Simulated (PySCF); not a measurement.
# C4MoN4O4 (Mo(NCO)4): the cost of one run

Programs: PySCF 2.14.0, with routines of our own; each step states its level. All values are computed. Atoms count from 0.

### 1 The starting structure

13 atoms, charge 0, multiplicity 3; geometry from: GFN2-xTB.

### 2 Open-shell or spin-flip excitations: unrestricted TDDFT PBE0/def2-SVP Mo:def2-TZVP

What the job is given:

```
{"job": {"kind": "uabs", "xc": "PBE0", "basis": {"default": "def2-SVP", "Mo": "def2-TZVP"}, "nstates": 15, "tda": false, "pol": false}, "charge": 0, "multiplicity": 3}
Mo    -0.001320    -0.001560    -0.005960
N      0.001540    -0.009180     1.900350
C      0.005380    -0.013970     3.100440
O      0.008670    -0.019240     4.260240
N      1.799340     0.003560    -0.631980
C      2.934830     0.008200    -1.020530
O      4.032060     0.012320    -1.396210
N     -0.894780     1.555760    -0.646960
C     -1.454890     2.538460    -1.048170
O     -1.996030     3.488020    -1.436160
N     -0.909530    -1.553960    -0.637630
C     -1.484580    -2.531810    -1.029230
O     -2.040680    -3.476610    -1.408200
```

Method: unrestricted TDDFT PBE0/def2-SVP Mo:def2-TZVP, vertical, gas phase, core orbitals frozen in the response.

Command:

```console
$ OMP_NUM_THREADS=1 python excited_run.py task.json out
```

The driver reads the jobs from task.json and runs them one after another.

**Question.** How long does this first job take on 1 thread of Arm Neoverse V1, shared host, and how much memory does it need?

About 3.2 min, with a peak of 0.91 GiB.
